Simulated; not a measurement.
GaH4NSi, SMILES [NH]1[SiH2][GaH]1, a search for lower mean-field states

Computed with the Python package of the program (0.2.0).

Input file `gah4nsi.xyz`:
```text
7

N    -0.59340   -0.92490    0.06240
Si    0.19860    0.68060    0.25710
Ga    1.00410   -1.26180   -0.70580
H    -1.40340   -0.68240   -0.55090
H     0.60810    1.19380   -1.07560
H    -0.70050    1.66160    0.90600
H     0.94780   -0.73490    1.06110
```

At the Python prompt:
```pycon
>>> import dft as az
>>> import numpy as np
>>> BASIS = "def2-SVP"
>>> FUNCTIONAL = "B3LYP"
>>> VDW = "d4"
>>> system = az.Crystal.molecule_from_extxyz("gah4nsi.xyz")
>>> symbols = [site.symbol for site in system.cartesian_sites]
>>> start = np.array([site.position_ang for site in system.cartesian_sites])
>>> for factor in [1.0, 1.5]:
...     xyz = (start - start.mean(axis=0)) * factor
...     scaled = az.Crystal.molecule()
...     for symbol, place in zip(symbols, xyz):
...         scaled = scaled.atom(symbol, place.tolist())
...     model = scaled.calculation()
...     model = model.basis(gaussian=BASIS).functional(FUNCTIONAL, dispersion=VDW)
...     model = model.spin("collinear")
...     for search in ("off", "standard"):
...         try:
...             report = model.scf(lower_state_search=search).run(threads=1, pin="off").report
...         except az.DftError as error:
...             print(f"x{factor} search {search}: {type(error).__name__}")
...             continue
...         state = report["mean_field"]["state"]
...         print(f"all distances x{factor}, search {search:8s} E = {report['free_energy_ev']:.5f} eV  <S^2> = {abs(state['spin_squared']):.3f}  other states met: {len(report['mean_field']['others'])}")
...
all distances x1.0, search off      E = -61799.22371 eV  <S^2> = 0.000  other states met: 0
all distances x1.0, search standard E = -61799.22371 eV  <S^2> = 0.000  other states met: 1
all distances x1.5, search off      E = -61789.82836 eV  <S^2> = 0.000  other states met: 0
all distances x1.5, search standard E = -61790.58177 eV  <S^2> = 1.197  other states met: 12
```

What to keep in mind:
- Total energies depend on the basis set; only differences at equal settings carry meaning.
- The count of other states can hold repeated and symmetry-equivalent ends of the search; scaling all distances is a test, and for more than two atoms no physical path.
- The geometry comes from a force field and isn't relaxed at this level.
- The expectation value of S² is noticeably off S(S+1) in at least one run, so that state is spin-contaminated.
- b3lyp holds the VWN-RPA fit, as in Gaussian; the form of ORCA and Turbomole is b3lyp5.
- It ran for 76 s on 1 thread of Arm Neoverse N1 (shared host), peak memory 0.32 GiB.
